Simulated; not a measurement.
# A free layer of LaBrCl, part 4 of 4

Aim: for LaBrCl, strain the sheet in its plane.

DFT PBE+D3(BJ), scalar-relativistic, plane waves, PAW.

### Step 7. +7 % Biaxial strain

The input, input.yaml:

```yaml
crystal:
  lattice:
    - [4.2701466861, 0.0, 0.0]
    - [-2.135073343, 3.6980555081, 0.0]
    - [0.0, 0.0, 32.0]
  atoms:
    - { symbol: La, position: [0.0, 0.0, 0.5020780044] }
    - { symbol: Cl, position: [0.3333333333, 0.6666666667, 0.5569687556] }
    - { symbol: Br, position: [0.6666666667, 0.3333333333, 0.44095324] }
  periodic: [true, true, false]
basis:
  ecutwfc: 420
kpoints:
  mp_grid: { grid: [12, 12, 1] }
  band_path:
    path:
      - [0, 0, 0]
      - [0.5, 0, 0]
      - [0.3333333333333, 0.3333333333333, 0]
      - [0, 0, 0]
    npoints: 8
hamiltonian:
  xc: pbe
  dispersion: d3bj
scf:
  occupations: { method: gaussian, width: 0.1 }
output:
  forces: true
  stress: true
  eigenvalues: true
  write_density: true
  write_potential: true
  elf: true
  volumetric_format: npy
relax:
  adjacent_minimum: "off"
  f_tol: 0.01
  max_steps: 40
```

Launch:

```sh
> dft run input.yaml --threads 4 --pin off --max-ram 10240MiB --backend cpu --events-out ev --progress --plain --runs-dir out
```

Output:

```text
Warning: output.stress: scf.convergence.dr2_threshold = 1e-7 eV (the SCF's general default) is looser than the 3e-10 eV advised for a printed stress (1e-10 eV for each atom of the cell: 3). What an SCF threshold leaves in a stress goes as its square root, and in the free energy as the threshold itself, and one threshold admits the most on a small cell: of the crystals measured, under no hybrid functional and no lock of the moments, on runs that ended without the residual-converged pass, on stresses that held no estimate of that error, the worst erred by over 100 MPa in a component at 1e-7 eV an atom and by under 5 at 1e-10. Every solve of this run answers to scf.convergence.dr2_threshold, and the tensor of one is reported: a single SCF on the reported geometry and on this run's grids (its basis.xc_grid and basis.ecutrho_ratio typed), with scf.convergence.dr2_threshold at 3e-10 eV or tighter, prints it and tightens no other solve. Else set scf.convergence.dr2_threshold to 3e-10 eV or tighter. The threshold is an SCF's pass mark: one that does not reach it within its budget of iterations ends unconverged, or closes short of it on a stop that the run arms, and scf.convergence.dr2_threshold's page says what that costs each kind of run
Warning: RAYON_NUM_THREADS=4 ignored (pool sized by the plan → 4); use --threads N
Engine: dft, aarch64-unknown-linux-gnu
Pseudopotentials: kind: paw
Pseudopotential: La, paw, valence charge 11, recommended cutoff 420 eV (normal), La.paw
Pseudopotential: Cl, paw, valence charge 7, recommended cutoff 420 eV (normal), Cl.paw
Pseudopotential: Br, paw, valence charge 7, recommended cutoff 420 eV (normal), Br.paw
Functional definition: PBE
  parameter kappa = 0.804
  parameter beta = 0.06672455060314922
  exchange = pbe_x(kappa = kappa, mu = beta*pi^2/3)
  correlation = pbe_c(beta = beta)
Crystal: 3 atoms, lattice volume = 505.320 Å³
Basis set: ecut = 420 eV, 9821 PW (Γ), exchange–correlation on 60×60×432 points (8 copies of the dense FFT grid, shifted against one another)
Bands: 17, of which v1, the nominal top of the filled ones, is band 13 counted from 1 (12 counted from 0)
Symmetry: 6 space group operations
Space group: P3m1 (ITA 156), of the structure as read, at distance tolerance 8.0e-5 Å
k-points: 19 of 144 (time reversal used)
Non-local potential: La, projectors of the file, l = 0: 3, l = 1: 2, l = 2: 2, l = 3: 3
Non-local potential: Cl, projectors of the file, l = 0: 2, l = 1: 2, l = 2: 2
Non-local potential: Br, projectors of the file, l = 0: 2, l = 1: 2, l = 2: 2
PAW form: soft (Blöchl's): semilocal exchange-correlation on the pseudo side does not see the compensation charge
PAW one-centre angular grid: La, 590 points (default); XC on 64 Gauss nodes
PAW one-centre angular grid: Cl, 110 points (default); XC on 64 Gauss nodes
PAW one-centre angular grid: Br, 110 points (default); XC on 64 Gauss nodes
Initial density: superposition of atomic densities (neutral atoms: chi_scale 0, normalization atom), corrected by the library's trained network
Initial wavefunctions: pseudopotential atomic-orbital guess
Functional: x = pbe(κ = 0.804, μ = 0.2195149727645171), c = pbe(β = 0.06672455060314922)
SCF iter   1: F=—  HF=-10118.838677 eV  |F-HF|=—  |Δ(HF+E_count)|=         —  Δρ=1.23e-3  dr2=1.33e-2  ethr=1.77e-3  ⟨swp⟩=8.4  Hψ=2160  notcnv=0
preconditioner: auto → LDOS  [metal: Δε(μ)=0.027 eV  Ē_g=5.063 eV  σ=0.100 eV  W_gap=0.15  n_scr=16 (ndim 8)  ℏωp=6.0 eV  f_vac=0.767  D(μ)=3.62/eV (n_scr^D=10)  β→1.0]
SCF iter   2: F=—  HF=-10118.839012 eV  |F-HF|=—  |Δ(HF+E_count)|=   3.35e-4  Δρ=5.73e-4  dr2=1.97e-3  ethr=5.31e-5  ⟨swp⟩=3.6  Hψ=945  notcnv=0
SCF iter   3: F=—  HF=-10118.839367 eV  |F-HF|=—  |Δ(HF+E_count)|=   3.55e-4  Δρ=3.26e-4  dr2=9.69e-4  ethr=7.89e-6  ⟨swp⟩=2.7  Hψ=580  notcnv=0
SCF iter   4: F=—  HF=-10118.839184 eV  |F-HF|=—  |Δ(HF+E_count)|=   1.83e-4  Δρ=7.95e-5  dr2=5.60e-5  ethr=3.88e-6  ⟨swp⟩=2.5  Hψ=545  notcnv=0
SCF iter   5: F=—  HF=-10118.839216 eV  |F-HF|=—  |Δ(HF+E_count)|=   3.22e-5  Δρ=3.77e-5  dr2=9.68e-6  ethr=2.24e-7  ⟨swp⟩=3.4  Hψ=666  notcnv=0
SCF iter   6: F=-10118.839219 eV  HF=-10118.839219 eV  |F-HF|=2.25e-7  |Δ(HF+E_count)|=   3.20e-6  Δρ=9.32e-6  dr2=1.41e-6  ethr=1.00e-8  ⟨swp⟩=23.1  Hψ=4660  notcnv=0
SCF 1 converged in 6 iterations: F = -10118.839219 eV  dr2 = 1.41e-6
relax step   1: F+E_penalty+E_count = -10118.83921938 eV  Δ(F+E_penalty+E_count) = +0.000e0 eV  max|allowed force component| = 6.338e-1 eV/Å  Δτ_max = 0.0000 Å  (6 SCF iters, dr2 threshold 2.50e-6 eV, accepted)
Initial density: handed on by an earlier stage of this run
Initial wavefunctions: those handed on with the density
iter 1 solved again at ethr=8.73e-4 eV; its pass at ethr=3.10e-3 eV (dr2=2.18e-1 eV) is discarded
SCF iter   1: F=—  HF=-10118.973525 eV  |F-HF|=—  |Δ(HF+E_count)|=         —  Δρ=3.64e-3  dr2=2.17e-1  ethr=8.73e-4  ⟨swp⟩=2.7  Hψ=1748  notcnv=0
preconditioner: auto → LDOS  [metal: Δε(μ)=0.032 eV  Ē_g=5.293 eV  σ=0.100 eV  W_gap=0.18  n_scr=16 (ndim 8)  ℏωp=6.0 eV  f_vac=0.779  D(μ)=4.98/eV (n_scr^D=12)  β→1.0]
SCF iter   2: F=—  HF=-10118.920502 eV  |F-HF|=—  |Δ(HF+E_count)|=   5.30e-2  Δρ=1.94e-3  dr2=2.65e-2  ethr=8.67e-4  ⟨swp⟩=3.2  Hψ=642  notcnv=0
SCF iter   3: F=—  HF=-10118.924185 eV  |F-HF|=—  |Δ(HF+E_count)|=   3.68e-3  Δρ=1.01e-3  dr2=1.32e-2  ethr=1.06e-4  ⟨swp⟩=2.9  Hψ=735  notcnv=0
SCF iter   4: F=—  HF=-10118.922848 eV  |F-HF|=—  |Δ(HF+E_count)|=   1.34e-3  Δρ=5.09e-4  dr2=2.26e-3  ethr=5.30e-5  ⟨swp⟩=2.7  Hψ=628  notcnv=0
SCF iter   5: F=—  HF=-10118.922910 eV  |F-HF|=—  |Δ(HF+E_count)|=   6.21e-5  Δρ=1.36e-4  dr2=8.19e-5  ethr=9.04e-6  ⟨swp⟩=3.0  Hψ=706  notcnv=0
SCF iter   6: F=—  HF=-10118.923041 eV  |F-HF|=—  |Δ(HF+E_count)|=   1.30e-4  Δρ=3.83e-5  dr2=9.48e-6  ethr=1.00e-7  ⟨swp⟩=29.2  Hψ=5792  notcnv=0
SCF iter   7: F=-10118.923046 eV  HF=-10118.923045 eV  |F-HF|=9.66e-7  |Δ(HF+E_count)|=   4.74e-6  Δρ=1.31e-5  dr2=1.03e-6  ethr=3.79e-8  ⟨swp⟩=13.4  Hψ=3391  notcnv=0
SCF 2 converged in 7 iterations: F = -10118.923046 eV  dr2 = 1.03e-6
relax step   2: F+E_penalty+E_count = -10118.92304626 eV  Δ(F+E_penalty+E_count) = -8.383e-2 eV  max|allowed force component| = 2.273e-1 eV/Å  Δτ_max = 0.1990 Å  (7 SCF iters, dr2 threshold 2.51e-5 eV, accepted)
SCF iter   1: F=—  HF=-10118.936004 eV  |F-HF|=—  |Δ(HF+E_count)|=         —  Δρ=9.18e-4  dr2=1.45e-2  ethr=6.37e-4  ⟨swp⟩=3.4  Hψ=866  notcnv=0
preconditioner: auto → LDOS  [metal: Δε(μ)=0.046 eV  Ē_g=5.612 eV  σ=0.100 eV  W_gap=0.25  n_scr=16 (ndim 8)  ℏωp=6.0 eV  f_vac=0.776  D(μ)=3.75/eV (n_scr^D=10)  β→1.0]
SCF iter   2: F=—  HF=-10118.931962 eV  |F-HF|=—  |Δ(HF+E_count)|=   4.04e-3  Δρ=4.86e-4  dr2=1.44e-3  ethr=5.79e-5  ⟨swp⟩=3.1  Hψ=752  notcnv=0
SCF iter   3: F=—  HF=-10118.932432 eV  |F-HF|=—  |Δ(HF+E_count)|=   4.69e-4  Δρ=2.40e-4  dr2=7.54e-4  ethr=5.74e-6  ⟨swp⟩=2.8  Hψ=572  notcnv=0
SCF iter   4: F=—  HF=-10118.932399 eV  |F-HF|=—  |Δ(HF+E_count)|=   3.25e-5  Δρ=1.15e-4  dr2=1.56e-4  ethr=3.02e-6  ⟨swp⟩=2.8  Hψ=513  notcnv=0
SCF iter   5: F=—  HF=-10118.932385 eV  |F-HF|=—  |Δ(HF+E_count)|=   1.44e-5  Δρ=3.38e-5  dr2=8.17e-6  ethr=6.22e-7  ⟨swp⟩=3.2  Hψ=624  notcnv=0
iter 6 did not close the SCF: its close was put off until two iterations running show no level that it waits for move by more than its bar (scf_convergence_deferred on its scf_iter line)
SCF iter   6: F=-10118.932393 eV  HF=-10118.932392 eV  |F-HF|=1.01e-6  |Δ(HF+E_count)|=   7.65e-6  Δρ=8.10e-6  dr2=4.30e-7  ethr=1.29e-8  ⟨swp⟩=24.1  Hψ=4779  notcnv=0
SCF iter   7: F=-10118.932394 eV  HF=-10118.932394 eV  |F-HF|=7.06e-8  |Δ(HF+E_count)|=   1.11e-6  Δρ=2.97e-6  dr2=6.22e-8  ethr=1.72e-9  ⟨swp⟩=11.1  Hψ=2977  notcnv=0
SCF 3 converged in 7 iterations: F = -10118.932394 eV  dr2 = 6.22e-8
relax step   3: F+E_penalty+E_count = -10118.93239363 eV  Δ(F+E_penalty+E_count) = -9.347e-3 eV  max|allowed force component| = 3.214e-2 eV/Å  Δτ_max = 0.0547 Å  (7 SCF iters, dr2 threshold 3.23e-6 eV, accepted)
SCF iter   1: F=—  HF=-10118.932775 eV  |F-HF|=—  |Δ(HF+E_count)|=         —  Δρ=1.17e-4  dr2=2.32e-4  ethr=9.13e-6  ⟨swp⟩=2.4  Hψ=735  notcnv=0
preconditioner: auto → LDOS  [metal: Δε(μ)=0.042 eV  Ē_g=5.516 eV  σ=0.100 eV  W_gap=0.23  n_scr=16 (ndim 8)  ℏωp=6.0 eV  f_vac=0.776  D(μ)=3.98/eV (n_scr^D=12)  β→1.0]
SCF iter   2: F=—  HF=-10118.932699 eV  |F-HF|=—  |Δ(HF+E_count)|=   7.62e-5  Δρ=6.05e-5  dr2=2.28e-5  ethr=9.28e-7  ⟨swp⟩=3.0  Hψ=676  notcnv=0
SCF iter   3: F=—  HF=-10118.932604 eV  |F-HF|=—  |Δ(HF+E_count)|=   9.50e-5  Δρ=3.05e-5  dr2=1.23e-5  ethr=9.13e-8  ⟨swp⟩=2.9  Hψ=610  notcnv=0
SCF iter   4: F=—  HF=-10118.932604 eV  |F-HF|=—  |Δ(HF+E_count)|=   2.92e-7  Δρ=1.45e-5  dr2=2.22e-6  ethr=4.91e-8  ⟨swp⟩=2.7  Hψ=509  notcnv=0
SCF iter   5: F=—  HF=-10118.932604 eV  |F-HF|=—  |Δ(HF+E_count)|=   2.28e-8  Δρ=4.24e-6  dr2=1.07e-7  ethr=8.88e-9  ⟨swp⟩=3.1  Hψ=626  notcnv=0
SCF iter   6: F=-10118.932605 eV  HF=-10118.932605 eV  |F-HF|=4.54e-8  |Δ(HF+E_count)|=   2.82e-7  Δρ=1.04e-6  dr2=7.19e-9  ethr=4.00e-10  ⟨swp⟩=17.3  Hψ=3509  notcnv=0
SCF 4 converged in 6 iterations: F = -10118.932605 eV  dr2 = 7.19e-9
relax step   4: F+E_penalty+E_count = -10118.93260477 eV  Δ(F+E_penalty+E_count) = -2.111e-4 eV  max|allowed force component| = 1.270e-3 eV/Å  Δτ_max = 0.0068 Å  (6 SCF iters, accepted)
NSCF: frozen V_eff on 25 k-points
WARN: The output density's exchange-correlation potential varies sharply where the density is thin. Do not read a vacuum level from v_tot or v_xc, or from such a field of the output density. On a cell that repeats whose density bears no net charge and no dipole along the vacuum's axis use v_es (v_loc + v_h of the components); under efield.dipole_correction with no amplitude use v_es + v_field, which holds any external_charges[].barrier, or the levels of the report's work_function block, which leave it out; under a non-zero efield.amplitude the vacuum is tilted and has no level; on a cell that repeats and bears such a dipole with no correction it is tilted too, and efield.dipole_correction with no amplitude gives each side of its ramp a level where efield: is served; in a cell that repeats whose density bears a net charge (total_charge, or a fill off its count) it is curved and has none; of a slab under crystal.periodic whose density bears no net charge use v_es, which has a level on each side, short of where the two are joined; of another it falls or rises all the way out and has none; of a slab beside external_charges read slab_vacuum_level instead, which it has where they leave it neutral. The grid or the basis barely resolves most such structure, and the values can differ between equally converged runs; as a rule a tighter scf.convergence.dr2_threshold does not remove it. Where the density itself ripples (under the LDA too) a higher basis.ecutwfc lessens it. The files hold the spikes' plane waves up to the density's cutoff. Files: v_tot_of_output_density and the like, and their columns of v_z.tsv (output.write_potential); v_xc_of_output_density and the like, and their columns of v_comp_z.tsv (output.write_potential_components). Measured: with its Gaussian average of σ = 0.25 Å subtracted twice, the exchange-correlation potential is over 0.1 eV at 15 of the grid points where the equally averaged density (valence and model cores) is under 1e-3 e/Å³, and 0.182 eV at the most among them, at an averaged density of 9.7e-4 e/Å³. The input density's (outcome.potential() and, of a run that writes arrays, v_tot and v_xc) is over 0.1 eV, so measured, at 19 points of its own thin density, 0.183 eV at the most. See output.write_potential in the manual, Limitations
SCF converged after 6 iterations
Free energy (F): -10118.932605 eV
Harris-Foulkes:  -10118.932605 eV  (|F-HF|=4.54e-8)
Internal energy: -10118.912816 eV  (E = F + TS)
E sigma→0 (E₀):  -10118.922710 eV
Entropy (-TS):   -0.019789 eV (-6.596 meV/atom)
Fermi energy:    -3.505307 eV
--- Per-component energies (eV) ---
  E_band       = -393.291333
  E_kinetic    = 484.832587
  E_local      = -23746.464404  (includes V_loc(G=0)·N_el)
  E_nonlocal   = 196.094544
  E_hartree    = 11558.759587
  E_xc         = -509.845417
  E_vxc        = -371.682262  (∫ρ·V_xc dr)
  E_paw        = -8323.723858  (= ΣΔE_a)
  E_vpaw       = -73.591640  (= ΣTr[D̂ρ^β])
  E_aug_tail   = 0.000090  (compensation charges beyond the density's cutoff)
  E_ewald      = 10221.943660
  E_disp       = -0.509605  (pairwise vdW)
  E_smearing   = -0.019789  (= −TS)
  E_closure    = 0.000000  (closes the sum)
  Σ components = -10118.932605   (vs F -10118.932605, Δ=0.00e0)
--- Forces (eV/Å), atoms counted from 1 ---
  atom   1  La     0.00000000    -0.00000000     0.00013183
  atom   2  Cl     0.00000000     0.00000000    -0.00126952
  atom   3  Br    -0.00000000    -0.00000000     0.00113784
  max |Σ_I F_I| component: 1.52e-7 eV/Å
--- 2D stress c σ (N/m, compression-positive) ---
       -1.786388      -0.000000       0.000000
       -0.000000      -1.786388      -0.000000
        0.000000       0.000000       0.000000
  P = ½ c Tr σ = -1.7864 N/m
--- Band table (eV; the first three rows and the last of 19) ---
  k-point 0: bands = ["-37.5134", "-21.9904", "-21.1048", "-21.1048", "-20.5691", "-19.5586", "-9.5494", "-9.1369", "-9.1369", "-8.3721", "-7.9701", "-7.9701", "-2.9556", "-2.7085", "-2.7085", "-2.6857", "-2.6812"]
  k-point 1: bands = ["-37.5112", "-21.9649", "-21.2432", "-21.1118", "-20.4381", "-19.5926", "-9.5039", "-9.1872", "-9.1272", "-8.3461", "-8.0475", "-7.9893", "-3.0912", "-2.7680", "-2.7515", "-2.7099", "-2.6629"]
  k-point 2: bands = ["-37.5050", "-21.8991", "-21.4756", "-21.1308", "-20.2294", "-19.6779", "-9.4041", "-9.2628", "-9.1052", "-8.4284", "-8.1288", "-8.0355", "-3.3145", "-2.8452", "-2.8200", "-2.7271", "-2.6565"]
  k-point 18: bands = ["-37.4755", "-21.9400", "-21.7056", "-21.2564", "-20.0291", "-19.7760", "-9.3687", "-9.2360", "-8.9583", "-8.8062", "-8.3644", "-8.3270", "-3.1597", "-3.0548", "-2.9921", "-2.6930", "-2.6779"]
--- Relaxed structure (4 steps of the walk, 4 accepted, 0 SCFs on fresh bases) ---
  F+E_penalty+E_count = -10118.93260477 eV   max|allowed force component| = 1.270e-3 eV/Å
  cell:  # Å, volume = 505.3197 Å³
    - [4.2701466861297135, -2.8867526932761147e-11, 0.0]
    - [-2.1350733430398567, 3.6980555080887014, 0.0]
    - [0.0, 0.0, 32.0]
  atoms:
    - { symbol: La, position: [3.2055974651821877e-34, -4.513559305628234e-34, 0.5022979067746219] }
    - { symbol: Cl, position: [0.3333333333333333, 0.6666666666666666, 0.5522466847161742] }
    - { symbol: Br, position: [0.6666666666666667, 0.3333333333333333, 0.4454554085092039] }
```

Run time: 27 s. Hardware: 4 threads of Arm Neoverse V1, shared host; peak memory 0.8 GiB.

Relaxation path:

```
step  energy from step 1 (eV/cell)  largest force component (eV/Å)
   1                        0.0000                          0.6338
   2                       -0.0838                          0.2273
   3                       -0.0932                          0.0321
   4                       -0.0934                          0.0013
```

Step 1 is the start.

From the log: work function 3.45 eV (top face), 3.56 eV (bottom face).

bands.tsv at the labelled points (eV, zero at the Fermi level; the bands nearest the Fermi level):

```tsv
point	band 9	band 10	band 11	band 12	band 13	band 14	band 15	band 16
Γ	-5.63	-4.87	-4.46	-4.46	0.55	0.80	0.80	0.82
M	-5.52	-5.20	-4.78	-4.63	-0.35	0.61	0.66	0.79
K	-5.45	-5.30	-4.86	-4.82	0.35	0.45	0.51	0.81
Γ	-5.63	-4.87	-4.46	-4.46	0.55	0.80	0.80	0.82
```

Density in a lattice plane of the grid's cell (edges 4.27 and 32.00 Å, at 0.333 of the third edge), which holds Br.

Values in e/Å³, 12 rows by 6 columns:
```
0.00 0.00 0.00 0.00 0.00 0.00
0.00 0.00 0.00 0.00 0.00 0.00
0.00 0.00 0.00 0.00 0.00 0.00
0.00 0.00 0.00 0.00 0.00 0.00
0.03 0.05 0.03 0.01 0.00 0.01
0.16 0.32 0.15 0.08 0.08 0.08
0.05 0.01 0.05 0.33 0.73 0.33
0.00 0.00 0.00 0.00 0.00 0.00
0.00 0.00 0.00 0.00 0.00 0.00
0.00 0.00 0.00 0.00 0.00 0.00
0.00 0.00 0.00 0.00 0.00 0.00
0.00 0.00 0.00 0.00 0.00 0.00
```
Columns run along the first of these edges and rows up along the second, over one cell in 6 and 12 even steps from the bottom left corner. Atoms in the plane (fractional): Br at (0.67, 0.45).

ELF in the same plane.

Ten even steps from ' ' (0.00) to '@' (0.84):
```
            
            
            
            
            
            
            
  ::..      
++##++      
::++....--..
**  **@@  @@
..  ::##%%##
            
            
            
            
            
            
            
            
```
Columns run along the first of these edges and rows up along the second, over one cell in 6 and 20 even steps from the bottom left corner. Atoms in the plane (fractional): Br at (0.67, 0.45).

Both are smooth fields of the valence electrons: close to the nuclei they are not physical.

Outside the cores ELF peaks at 0.90 in the shell around Br, 0.9 Å from Br; 0.89 in the shell around Cl, 0.8 Å from Cl.

### Step 8. Response to biaxial strain

Atoms relax at each strain within the cell's symmetry. Stress is per unit length and positive in compression.

```
strain (%)  energy (meV/cell)  σxx (N/m)  σyy (N/m)                        gap  thickness (Å)
        -4               49.7       1.64       1.64  none (metal or semimetal)          3.870
        -2               11.2       0.74       0.74  none (metal or semimetal)          3.793
         0                0.0      -0.01      -0.01  none (metal or semimetal)          3.712
        +2               12.6      -0.66      -0.66  none (metal or semimetal)          3.633
        +4               46.0      -1.17      -1.17  none (metal or semimetal)          3.546
        +7              129.2      -1.79      -1.79  none (metal or semimetal)          3.417
```

### Step 9. Outcome

The summary covers parts 1 to 4.

| quantity | value |
| --- | --- |
| biaxial stiffness, C11 + C12 and C12 + C22 | 35 and 35 N/m |

**Reading.** C11 + C12, the stress along x per biaxial strain, is 35 N/m, from the stresses at ±2 %. These runs have no spin-orbit coupling; with La it would split and shift bands. Spin polarisation is off in the runs that give these values; a magnetic solution could lie lower.
